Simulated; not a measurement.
# An O vacancy in spinel ZnAl2O4, 55 atoms, charge +2

How does the host give way around this defect, and what happens to the levels at the gap? The levels of theory are PBEsol and HSE06.

Program: an electronic-structure code, PAW, plane waves. These are calculated values, not measurements.

**1. The system as built**

55 atoms (8 Zn, 16 Al, 31 O); a = 8.091 Å, b = 8.091 Å, c = 8.091 Å, α = 90.00°, β = 90.00°, γ = 90.00°. All atoms were shaken off their sites by about 0.02 Å along each axis. Defect site 1: (0.486, 0.486, 0.264).

Plan of the steps: (2) PBEsol relaxation at the single k point (¼, ¼, ¼), on 1 × NVIDIA H100 80GB HBM3 with 2 threads of AMD EPYC 7R13; (3) HSE06 single point at the single k point (¼, ¼, ¼), on 1 × NVIDIA H100 80GB HBM3 with 2 threads of AMD EPYC 7R13.

**2. Relaxing the atoms with PBEsol**

in.yaml reads:

```yaml
crystal:
  lattice:
    - [8.090807, 0.000000, 0.000000]
    - [0.000000, 8.090807, 0.000000]
    - [0.000000, 0.000000, 8.090807]
  atoms:
    - { symbol: Zn, position: [0.874242, 0.374750, 0.377018] }
    - { symbol: Zn, position: [0.373597, 0.877616, 0.370512] }
    - { symbol: Zn, position: [0.372988, 0.376254, 0.878410] }
    - { symbol: Zn, position: [0.123455, 0.121631, 0.121657] }
    - { symbol: Zn, position: [0.873823, 0.869018, 0.873843] }
    - { symbol: Zn, position: [0.627338, 0.627561, 0.125911] }
    - { symbol: Zn, position: [0.624486, 0.127725, 0.625690] }
    - { symbol: Zn, position: [0.123675, 0.627380, 0.627318] }
    - { symbol: Al, position: [0.500579, 0.000265, 0.005692] }
    - { symbol: Al, position: [0.748085, 0.242450, 0.995686] }
    - { symbol: Al, position: [0.747081, 0.002345, 0.251992] }
    - { symbol: Al, position: [0.995297, 0.499022, 0.999624] }
    - { symbol: Al, position: [0.245946, 0.746677, 0.002276] }
    - { symbol: Al, position: [0.000011, 0.997768, 0.496194] }
    - { symbol: Al, position: [0.498545, 0.504610, 0.501566] }
    - { symbol: Al, position: [0.247700, 0.248417, 0.500106] }
    - { symbol: Al, position: [0.250185, 0.503651, 0.249159] }
    - { symbol: Al, position: [0.502465, 0.250164, 0.253140] }
    - { symbol: Al, position: [0.750903, 0.749113, 0.496655] }
    - { symbol: Al, position: [0.250991, 0.999592, 0.748369] }
    - { symbol: Al, position: [0.749156, 0.502342, 0.750175] }
    - { symbol: Al, position: [0.003520, 0.747307, 0.249770] }
    - { symbol: Al, position: [0.002644, 0.251205, 0.749123] }
    - { symbol: Al, position: [0.499311, 0.749885, 0.746929] }
    - { symbol: O, position: [0.513538, 0.013222, 0.232598] }
    - { symbol: O, position: [0.734403, 0.237657, 0.237569] }
    - { symbol: O, position: [0.512862, 0.236897, 0.017919] }
    - { symbol: O, position: [0.732771, 0.014047, 0.012351] }
    - { symbol: O, position: [0.012170, 0.513573, 0.234320] }
    - { symbol: O, position: [0.237192, 0.734171, 0.232025] }
    - { symbol: O, position: [0.008570, 0.735415, 0.015743] }
    - { symbol: O, position: [0.236421, 0.514985, 0.011978] }
    - { symbol: O, position: [0.014748, 0.016769, 0.735727] }
    - { symbol: O, position: [0.237350, 0.238455, 0.735301] }
    - { symbol: O, position: [0.015198, 0.233008, 0.514171] }
    - { symbol: O, position: [0.239260, 0.011723, 0.512488] }
    - { symbol: O, position: [0.265981, 0.263857, 0.261931] }
    - { symbol: O, position: [0.487424, 0.268299, 0.481709] }
    - { symbol: O, position: [0.265673, 0.486493, 0.483583] }
    - { symbol: O, position: [0.514640, 0.517317, 0.730505] }
    - { symbol: O, position: [0.733434, 0.737801, 0.735445] }
    - { symbol: O, position: [0.514679, 0.738825, 0.513360] }
    - { symbol: O, position: [0.735371, 0.515411, 0.513366] }
    - { symbol: O, position: [0.764855, 0.763288, 0.261778] }
    - { symbol: O, position: [0.985804, 0.985699, 0.268782] }
    - { symbol: O, position: [0.989835, 0.758684, 0.486254] }
    - { symbol: O, position: [0.761008, 0.986773, 0.490425] }
    - { symbol: O, position: [0.763104, 0.266144, 0.762264] }
    - { symbol: O, position: [0.987266, 0.486096, 0.762518] }
    - { symbol: O, position: [0.982973, 0.264682, 0.987075] }
    - { symbol: O, position: [0.765231, 0.483554, 0.991920] }
    - { symbol: O, position: [0.269671, 0.764196, 0.763449] }
    - { symbol: O, position: [0.486735, 0.986426, 0.768160] }
    - { symbol: O, position: [0.486445, 0.758787, 0.990076] }
    - { symbol: O, position: [0.262993, 0.984146, 0.983317] }
  symmetry: { detect: false }
kpoints:
  mp_grid: { grid: [1, 1, 1], shift: [0.25, 0.25, 0.25] }
hamiltonian:
  xc: pbesol
total_charge: 2
scf:
  occupations: { method: fermi_dirac, width: 0.01 }
relax:
  f_tol: 0.03
  max_steps: 80
  escape_saddle: false
  adjacent_minimum: "off"
output:
  forces: true
  eigenvalues: true
  populations: true
  charged_corrections: { epsilon: 8.5 }
```

The run is started by

```sh
dft run in.yaml --threads 2 --pin off --max-ram 19000MiB --runs-dir r --events-out ev --progress --plain --backend cuda --devices 0, --max-vram 18GiB
```

What it wrote:

```text
Pseudopotentials: kind: paw
Functional definition: PBEsol
  exchange = pbesol_x
  correlation = pbesol_c
Crystal: 55 atoms, lattice volume = 529.634 Å³
Basis set: ecut = 420 eV, 10395 PW (Γ), exchange–correlation on 120×120×120 points (8 copies of the dense FFT grid, shifted against one another)
Bands: 219, of which v1, the nominal top of the filled ones, is band 164 counted from 1 (163 counted from 0)
Symmetry: 1 space group operations
k-points: 1
Non-local potential: Zn, projectors of the file, l = 0: 2, l = 1: 2, l = 2: 3, l = 3: 1
Non-local potential: Al, projectors of the file, l = 0: 2, l = 1: 2, l = 2: 1
Non-local potential: O, projectors of the file, l = 0: 2, l = 1: 2, l = 2: 1
PAW form: soft (Blöchl's): semilocal exchange-correlation on the pseudo side does not see the compensation charge
PAW frozen core: Zn, regenerated for the run's functional, and the local potential with it (the file was generated under x = pbe(κ = 0.804, μ = 0.2195149727645171), c = pbe(β = 0.06672455060314922))
PAW frozen core: Al, regenerated for the run's functional, and the local potential with it (the file was generated under x = pbe(κ = 0.804, μ = 0.2195149727645171), c = pbe(β = 0.06672455060314922))
PAW frozen core: O, regenerated for the run's functional, and the local potential with it (the file was generated under x = pbe(κ = 0.804, μ = 0.2195149727645171), c = pbe(β = 0.06672455060314922))
PAW one-centre angular grid: Zn, 590 points (default); XC on 64 Gauss nodes
PAW one-centre angular grid: Al, 110 points (default); XC on 64 Gauss nodes
PAW one-centre angular grid: O, 110 points (default); XC on 64 Gauss nodes
Initial density: superposition of atomic densities (neutral atoms scaled as one to the charged cell's electrons: chi_scale 0, normalization atom), corrected by the library's trained network
Initial wavefunctions: pseudopotential atomic-orbital guess
Functional: x = pbesol(κ = 0.804, μ = 0.12345679012345678), c = pbesol(β = 0.046)
SCF iter   1: F=—  HF=-52110.652840 eV  |F-HF|=—  |Δ(HF+E_count)|=         —  Δρ=2.15e-2  dr2=6.34e0  ethr=1.77e-3  ⟨swp⟩=6.0  Hψ=939  notcnv=0  defer=34
preconditioner: auto → Resta (q_TF=auto, 2.519 Å⁻¹)  ε∞=4.5  [insulator: Δε(μ)=2.641 eV  Ē_g=15.611 eV  σ=0.010 eV  W_gap=1.00  n_scr=146 (ndim 8)  ℏωp=29.2 eV  f_vac=0.000  D(μ)=0.00/eV (n_scr^D=0)  ε∞_Penn≈4.5]
SCF iter   2: F=—  HF=-52109.110498 eV  |F-HF|=—  |Δ(HF+E_count)|=    1.54e0  Δρ=8.53e-3  dr2=1.75e0  ethr=1.77e-3  ⟨swp⟩=3.0  Hψ=368  notcnv=0  defer=51
SCF iter   3: F=—  HF=-52108.661741 eV  |F-HF|=—  |Δ(HF+E_count)|=   4.49e-1  Δρ=7.51e-3  dr2=2.94e-1  ethr=5.34e-4  ⟨swp⟩=3.0  Hψ=309  notcnv=0  defer=51
SCF iter   4: F=—  HF=-52108.512400 eV  |F-HF|=—  |Δ(HF+E_count)|=   1.49e-1  Δρ=2.73e-3  dr2=3.80e-2  ethr=8.96e-5  ⟨swp⟩=4.0  Hψ=393  notcnv=0  defer=50
SCF iter   5: F=—  HF=-52108.509282 eV  |F-HF|=—  |Δ(HF+E_count)|=   3.12e-3  Δρ=9.99e-4  dr2=1.36e-2  ethr=1.16e-5  ⟨swp⟩=3.0  Hψ=311  notcnv=0  defer=50
SCF iter   6: F=—  HF=-52108.508730 eV  |F-HF|=—  |Δ(HF+E_count)|=   5.52e-4  Δρ=3.23e-4  dr2=1.39e-3  ethr=4.16e-6  ⟨swp⟩=2.0  Hψ=342  notcnv=0  defer=50
SCF iter   7: F=—  HF=-52108.508456 eV  |F-HF|=—  |Δ(HF+E_count)|=   2.74e-4  Δρ=1.63e-4  dr2=2.24e-4  ethr=4.25e-7  ⟨swp⟩=2.0  Hψ=307  notcnv=0  defer=50
SCF iter   8: F=—  HF=-52108.508407 eV  |F-HF|=—  |Δ(HF+E_count)|=   4.90e-5  Δρ=4.82e-5  dr2=7.01e-5  ethr=6.84e-8  ⟨swp⟩=2.0  Hψ=299  notcnv=0  defer=50
SCF iter   9: F=-52108.508388 eV  HF=-52108.508391 eV  |F-HF|=2.13e-6  |Δ(HF+E_count)|=   1.63e-5  Δρ=1.70e-5  dr2=2.40e-6  ethr=6.86e-9  ⟨swp⟩=15.0  Hψ=1315  notcnv=0
SCF 1 converged in 9 iterations: F = -52108.508388 eV  dr2 = 2.40e-6
relax step   1: F+E_penalty+E_count = -52108.50838846 eV  Δ(F+E_penalty+E_count) = +0.000e0 eV  max|allowed force component| = 3.992e0 eV/Å  Δτ_max = 0.0000 Å  (9 SCF iters, dr2 threshold 2.25e-5 eV, accepted)
Initial density: handed on by an earlier stage of this run
Initial wavefunctions: those handed on with the density
iter 1 solved again at ethr=1.90e-4 eV; its pass at ethr=3.10e-3 eV (dr2=6.23e-1 eV) is discarded
SCF iter   1: F=—  HF=-52110.469078 eV  |F-HF|=—  |Δ(HF+E_count)|=         —  Δρ=1.32e-2  dr2=6.20e-1  ethr=1.90e-4  ⟨swp⟩=1.0  Hψ=767  notcnv=0  defer=51
preconditioner: auto → Resta (q_TF=auto, 2.519 Å⁻¹)  ε∞=4.6  [insulator: Δε(μ)=2.315 eV  Ē_g=15.417 eV  σ=0.010 eV  W_gap=1.00  n_scr=146 (ndim 8)  ℏωp=29.2 eV  f_vac=0.000  D(μ)=0.00/eV (n_scr^D=0)  ε∞_Penn≈4.6]
SCF iter   2: F=—  HF=-52110.273813 eV  |F-HF|=—  |Δ(HF+E_count)|=   1.95e-1  Δρ=5.82e-3  dr2=1.26e-1  ethr=1.89e-4  ⟨swp⟩=3.0  Hψ=304  notcnv=0  defer=51
SCF iter   3: F=—  HF=-52110.234816 eV  |F-HF|=—  |Δ(HF+E_count)|=   3.90e-2  Δρ=2.17e-3  dr2=1.64e-2  ethr=3.84e-5  ⟨swp⟩=3.0  Hψ=309  notcnv=0  defer=51
SCF iter   4: F=—  HF=-52110.230511 eV  |F-HF|=—  |Δ(HF+E_count)|=   4.31e-3  Δρ=7.26e-4  dr2=2.43e-3  ethr=5.01e-6  ⟨swp⟩=2.0  Hψ=389  notcnv=0  defer=51
SCF iter   5: F=—  HF=-52110.230697 eV  |F-HF|=—  |Δ(HF+E_count)|=   1.86e-4  Δρ=3.94e-4  dr2=6.86e-4  ethr=7.42e-7  ⟨swp⟩=2.0  Hψ=327  notcnv=0  defer=51
SCF iter   6: F=—  HF=-52110.230526 eV  |F-HF|=—  |Δ(HF+E_count)|=   1.71e-4  Δρ=7.62e-5  dr2=4.51e-5  ethr=2.09e-7  ⟨swp⟩=2.0  Hψ=326  notcnv=0  defer=51
SCF iter   7: F=-52110.230521 eV  HF=-52110.230533 eV  |F-HF|=1.24e-5  |Δ(HF+E_count)|=   7.39e-6  Δρ=6.32e-5  dr2=1.74e-5  ethr=1.37e-8  ⟨swp⟩=11.0  Hψ=1112  notcnv=0
SCF 2 converged in 7 iterations: F = -52110.230521 eV  dr2 = 1.74e-5
relax step   2: F+E_penalty+E_count = -52110.23052054 eV  Δ(F+E_penalty+E_count) = -1.722e0 eV  max|allowed force component| = 1.850e0 eV/Å  Δτ_max = 0.1470 Å  (7 SCF iters, dr2 threshold 1.00e-4 eV, accepted)
[... from here the SCF cycle lines were not kept, up to the last twenty ...]
preconditioner: auto → Resta (q_TF=auto, 2.519 Å⁻¹)  ε∞=4.6  [insulator: Δε(μ)=3.703 eV  Ē_g=15.460 eV  σ=0.010 eV  W_gap=1.00  n_scr=146 (ndim 8)  ℏωp=29.2 eV  f_vac=0.009  D(μ)=0.00/eV (n_scr^D=0)  ε∞_Penn≈4.6]
relax step   3: F+E_penalty+E_count = -52110.74901161 eV  Δ(F+E_penalty+E_count) = -5.185e-1 eV  max|allowed force component| = 5.775e-1 eV/Å  Δτ_max = 0.2000 Å  (7 SCF iters, dr2 threshold 1.00e-4 eV, accepted)
[... 2 lines left out ...]
relax step   4: F+E_penalty+E_count = -52110.96684724 eV  Δ(F+E_penalty+E_count) = -2.178e-1 eV  max|allowed force component| = 2.026e-1 eV/Å  Δτ_max = 0.1589 Å  (7 SCF iters, dr2 threshold 3.25e-5 eV, accepted)
[... 9 lines left out ...]
relax step   5: F+E_penalty+E_count = -52110.99016360 eV  Δ(F+E_penalty+E_count) = -2.332e-2 eV  max|allowed force component| = 8.039e-2 eV/Å  Δτ_max = 0.0942 Å  (7 SCF iters, dr2 threshold 4.00e-6 eV, accepted)
SCF iter   1: F=—  HF=-52111.009471 eV  |F-HF|=—  |Δ(HF+E_count)|=         —  Δρ=3.60e-3  dr2=4.08e-2  ethr=8.35e-5  ⟨swp⟩=3.0  Hψ=442  notcnv=0  defer=46
preconditioner: auto → Resta (q_TF=auto, 2.519 Å⁻¹)  ε∞=4.6  [insulator: Δε(μ)=3.580 eV  Ē_g=15.435 eV  σ=0.010 eV  W_gap=1.00  n_scr=146 (ndim 8)  ℏωp=29.2 eV  f_vac=0.011  D(μ)=0.00/eV (n_scr^D=0)  ε∞_Penn≈4.6]
SCF iter   2: F=—  HF=-52110.993712 eV  |F-HF|=—  |Δ(HF+E_count)|=   1.58e-2  Δρ=1.62e-3  dr2=8.07e-3  ethr=1.24e-5  ⟨swp⟩=2.0  Hψ=393  notcnv=0  defer=46
SCF iter   3: F=—  HF=-52110.991005 eV  |F-HF|=—  |Δ(HF+E_count)|=   2.71e-3  Δρ=3.50e-4  dr2=3.43e-4  ethr=2.46e-6  ⟨swp⟩=3.0  Hψ=322  notcnv=0  defer=46
SCF iter   4: F=—  HF=-52110.990236 eV  |F-HF|=—  |Δ(HF+E_count)|=   7.69e-4  Δρ=1.00e-4  dr2=3.05e-5  ethr=1.05e-7  ⟨swp⟩=2.0  Hψ=311  notcnv=0  defer=46
SCF iter   5: F=—  HF=-52110.993575 eV  |F-HF|=—  |Δ(HF+E_count)|=   3.34e-3  Δρ=6.01e-5  dr2=1.31e-5  ethr=9.28e-9  ⟨swp⟩=2.0  Hψ=337  notcnv=0  defer=46
SCF iter   6: F=—  HF=-52110.993573 eV  |F-HF|=—  |Δ(HF+E_count)|=   1.20e-6  Δρ=1.08e-5  dr2=6.57e-7  ethr=4.00e-9  ⟨swp⟩=2.0  Hψ=335  notcnv=0  defer=46
SCF iter   7: F=-52110.993573 eV  HF=-52110.993573 eV  |F-HF|=1.47e-8  |Δ(HF+E_count)|=   1.98e-8  Δρ=3.75e-6  dr2=8.67e-8  ethr=3.05e-11  ⟨swp⟩=11.0  Hψ=1107  notcnv=0
SCF 6 converged in 7 iterations: F = -52110.993573 eV  dr2 = 8.67e-8
relax step   6: F+E_penalty+E_count = -52110.99357345 eV  Δ(F+E_penalty+E_count) = -3.410e-3 eV  max|allowed force component| = 1.372e-2 eV/Å  Δτ_max = 0.0505 Å  (7 SCF iters, accepted)
SCF converged after 7 iterations
Free energy (F): -52110.993573 eV
Harris-Foulkes:  -52110.993573 eV  (|F-HF|=1.47e-8)
Internal energy: -52110.993573 eV  (E = F + TS)
E sigma→0 (E₀):  -52110.993573 eV
Fermi energy:    8.942387 eV
--- Per-component energies (eV) ---
  E_band       = 465.861154
  E_kinetic    = 6954.053445
  E_local      = -25035.196854  (includes V_loc(G=0)·N_el)
  E_nonlocal   = 6604.729350
  E_hartree    = 10076.854769
  E_xc         = -3992.427969
  E_vxc        = -3811.347880  (∫ρ·V_xc dr)
  E_paw        = -26369.518965  (= ΣΔE_a)
  E_vpaw       = -4400.157228  (= ΣTr[D̂ρ^β])
  E_aug_tail   = 0.074708  (compensation charges beyond the density's cutoff)
  E_ewald      = -20357.341046
  E_core_change = 7.778989  (= ΣΔE_core)
  E_smearing   = -0.000000  (= −TS)
  E_closure    = 0.000000  (closes the sum)
  E_deformation_potential = 33.766721  (in the stress; not in F)
  Σ components = -52110.993573   (vs F -52110.993573, Δ=0.00e0)
--- Forces (eV/Å), atoms counted from 1 ---
  atom   1  Zn    -0.00003502    -0.00426708     0.00065885
  atom   2  Zn    -0.00160869    -0.00334056     0.00057985
  atom   3  Zn    -0.00138519    -0.00402048    -0.00216627
  atom   4  Zn     0.00057645     0.00365773     0.00790322
  atom   5  Zn     0.00318012    -0.00262751    -0.00397506
  atom   6  Zn    -0.01225562    -0.01079338     0.01372616
  atom   7  Zn    -0.00757444     0.00438298     0.00008312
  atom   8  Zn     0.00130024    -0.00502465     0.00025806
  atom   9  Al     0.00590898     0.00696096    -0.00043930
  atom  10  Al    -0.00589406    -0.00055928     0.00508855
  atom  11  Al    -0.00018222     0.00565659    -0.00554312
  atom  12  Al     0.00644113     0.00428161    -0.00022295
  atom  13  Al    -0.00114162    -0.00624634     0.00540566
  atom  14  Al     0.00429525     0.00552912    -0.01056470
  atom  15  Al     0.00291301     0.00428891     0.00097321
  atom  16  Al     0.00182225     0.00260652    -0.00242225
  atom  17  Al     0.00266584     0.00337066    -0.00287136
  atom  18  Al     0.00421889     0.00746252    -0.00510332
  atom  19  Al    -0.00675774    -0.00651535     0.00080777
  atom  20  Al     0.00997003     0.00568693    -0.00495916
  atom  21  Al    -0.00106843     0.00395130    -0.00581041
  atom  22  Al     0.00432521    -0.00051607    -0.00543289
  atom  23  Al     0.00466726     0.01011634    -0.00511515
  atom  24  Al     0.00534665    -0.00059851    -0.00555572
  atom  25  O      0.00223197     0.00705168    -0.00148315
  atom  26  O     -0.00272586    -0.00196257    -0.00455935
  atom  27  O      0.00455823    -0.00114801     0.00242274
  atom  28  O      0.00736469    -0.01239308    -0.00634372
  atom  29  O      0.00538299     0.00576288    -0.00200271
  atom  30  O     -0.00267446    -0.00046918    -0.00441431
  atom  31  O     -0.01086432     0.00516340    -0.00162854
  atom  32  O      0.00055404     0.00417360    -0.00192469
  atom  33  O      0.00155870     0.00513299    -0.00095435
  atom  34  O     -0.00300315    -0.00052736     0.00762176
  atom  35  O     -0.00789456     0.00056878     0.00290657
  atom  36  O      0.00266215    -0.00966606    -0.00137876
  atom  37  O     -0.00320963    -0.00687298    -0.00348265
  atom  38  O      0.00444438    -0.00820078     0.00394117
  atom  39  O     -0.00766679     0.00468217     0.00669187
  atom  40  O      0.00313084     0.00615935    -0.00616153
  atom  41  O      0.00147436     0.00413768     0.01182123
  atom  42  O      0.00390843    -0.00012287     0.00334656
  atom  43  O      0.00214549     0.00329795     0.00027097
  atom  44  O      0.00175392    -0.00197746    -0.01149982
  atom  45  O      0.00018758    -0.00260893     0.00231059
  atom  46  O     -0.00485388     0.00002275     0.00786657
  atom  47  O     -0.00157105    -0.00350778     0.01267226
  atom  48  O      0.00422107    -0.00994387     0.00562985
  atom  49  O     -0.00003784    -0.00439668    -0.00089416
  atom  50  O     -0.00519796    -0.01064374    -0.00323699
  atom  51  O     -0.00233735     0.01207798     0.00290493
  atom  52  O     -0.00774063     0.00119544     0.00481908
  atom  53  O     -0.00234333    -0.00301378    -0.00065478
  atom  54  O      0.00992873    -0.00231246    -0.00099811
  atom  55  O     -0.01323447    -0.00318183     0.00121286
  max |Σ_I F_I| component: 1.24e-4 eV/Å
--- Charged-cell corrections in eV (Makov–Payne, q = +2.000 e, ε = 8.500) ---
  F (periodic)     = -52110.993573  (uncorrected; the corrections below are reported, never added to it)
  E_corr1          = +1.188163  (monopole, q²α_M/2εL)
  F Makov-Payne    = -52109.805411  (F + E_corr1; no measured alignment; for a localised charge, not one spread in a band: unchecked)
--- Band table (eV) ---
  k-point 0: bands = [... 152 lower levels ..., "6.6004", "6.6517", "6.6745", "6.6879", "6.7146", "6.7517", "6.8048", "6.8978", "6.8992", "6.9665", "7.1003", "7.1717", "10.7131", "12.4034", "13.1602", "13.4598", "13.7450", "14.0344", "14.1428", "14.3069", "14.3899", "14.7255", "14.9980", "15.0822", ... 43 higher levels ...]
--- Relaxed structure (6 steps of the walk, 6 accepted, 0 SCFs on fresh bases) ---
  F+E_penalty+E_count = -52110.99357345 eV   max|allowed force component| = 1.372e-2 eV/Å
  atoms:
    - { symbol: Zn, position: [0.8665224393229919, 0.37088771780549096, 0.37860506409417904] }
    - { symbol: Zn, position: [0.3706599110662611, 0.8667410662506326, 0.3786172611948916] }
[... 3 atoms left out ...]
    - { symbol: Zn, position: [0.6584357995459396, 0.65857118621857, 0.09149723860223827] }
[... 8 atoms left out ...]
    - { symbol: Al, position: [0.49808829864951304, 0.4982451801990286, 0.5296329030060127] }
[... 1 atom left out ...]
    - { symbol: Al, position: [0.21983955048324696, 0.49818659687413996, 0.25154577265811645] }
    - { symbol: Al, position: [0.49799942453102625, 0.21997105182420776, 0.25157329778363985] }
[... 7 atoms left out ...]
    - { symbol: O, position: [0.7293134204511287, 0.2352703278939222, 0.23683794809707107] }
    - { symbol: O, position: [0.5126516578613268, 0.23549374861187197, 0.020202099809546636] }
[... 9 atoms left out ...]
    - { symbol: O, position: [0.27357639897315106, 0.27376377442159333, 0.258926160096055] }
    - { symbol: O, position: [0.4906813834348585, 0.2735260024743337, 0.47624481592102585] }
    - { symbol: O, position: [0.27338063663494, 0.49085392352345186, 0.4762065182870695] }
[... 16 atoms left out; the next input holds them all, rounded ...]
--- Löwdin populations: 55 sites ---
  site symbol       q [e]
     0     Zn     10.4740
     1     Zn     10.4740
     2     Zn     10.4750
     3     Zn     10.4781
     4     Zn     10.4845
     5     Zn     10.4985
     6     Zn     10.4794
     7     Zn     10.4794
     8     Al      1.8006
     9     Al      1.7882
    10     Al      1.7972
    11     Al      1.8006
    12     Al      1.7882
    13     Al      1.8013
    14     Al      1.7714
    15     Al      1.7910
    16     Al      1.7688
    17     Al      1.7690
    18     Al      1.7882
    19     Al      1.7966
    20     Al      1.7967
    21     Al      1.7974
    22     Al      1.7968
    23     Al      1.7968
    24      O      6.8773
    25      O      6.8673
    26      O      6.8672
    27      O      6.8693
    28      O      6.8773
    29      O      6.8673
    30      O      6.8693
    31      O      6.8672
    32      O      6.8692
    33      O      6.8688
    34      O      6.8688
    35      O      6.8688
    36      O      6.8353
    37      O      6.8356
    38      O      6.8356
    39      O      6.8768
    40      O      6.8689
    41      O      6.8668
    42      O      6.8668
    43      O      6.8714
    44      O      6.8665
    45      O      6.8690
    46      O      6.8690
    47      O      6.8686
    48      O      6.8667
    49      O      6.8691
    50      O      6.8723
    51      O      6.8686
    52      O      6.8667
    53      O      6.8723
    54      O      6.8691
  spilling = 0.008096 (of n_electrons = 328.000000)
```

Wall time 7.2 s (1 × NVIDIA H100 80GB HBM3 with 2 threads of AMD EPYC 7R13, shared host); peak host memory 1.2 GiB.

Step by step:

```csv
accepted step,energy change (eV),largest force component (eV/Å),SCF cycles
1,0.000,3.992,9
2,-1.722,1.850,7
3,-2.241,0.578,7
4,-2.458,0.203,7
5,-2.482,0.080,7
6,-2.485,0.014,7
```

Largest shifts, less the median shift:

```csv
atom,shift (Å),dx,dy,dz
Zn6,0.449,0.252,0.251,-0.274
Al17,0.250,-0.245,-0.044,0.024
Al18,0.247,-0.036,-0.244,-0.008
Al15,0.237,-0.003,-0.052,0.232
O40,0.166,-0.009,-0.030,0.163
O25,0.116,-0.001,-0.111,0.034
Zn2,0.115,-0.023,-0.088,0.070
O29,0.105,-0.103,0.000,0.020
```

Neighbours of the vacant site, before and after:

```csv
atom,before (Å),after (Å),own shift (Å)
Al15,1.931,2.154,0.233
Al18,1.915,2.158,0.247
Al17,1.918,2.159,0.250
Zn6,1.965,2.416,0.451
O37,2.531,2.431,0.104
O38,2.492,2.431,0.067
O39,2.518,2.432,0.093
O43,2.863,2.834,0.052
```

Spacing of the frontier levels at the single k point (¼, ¼, ¼): 3.54 eV (7.172 to 10.713 eV).

[end of part 1 of 2]
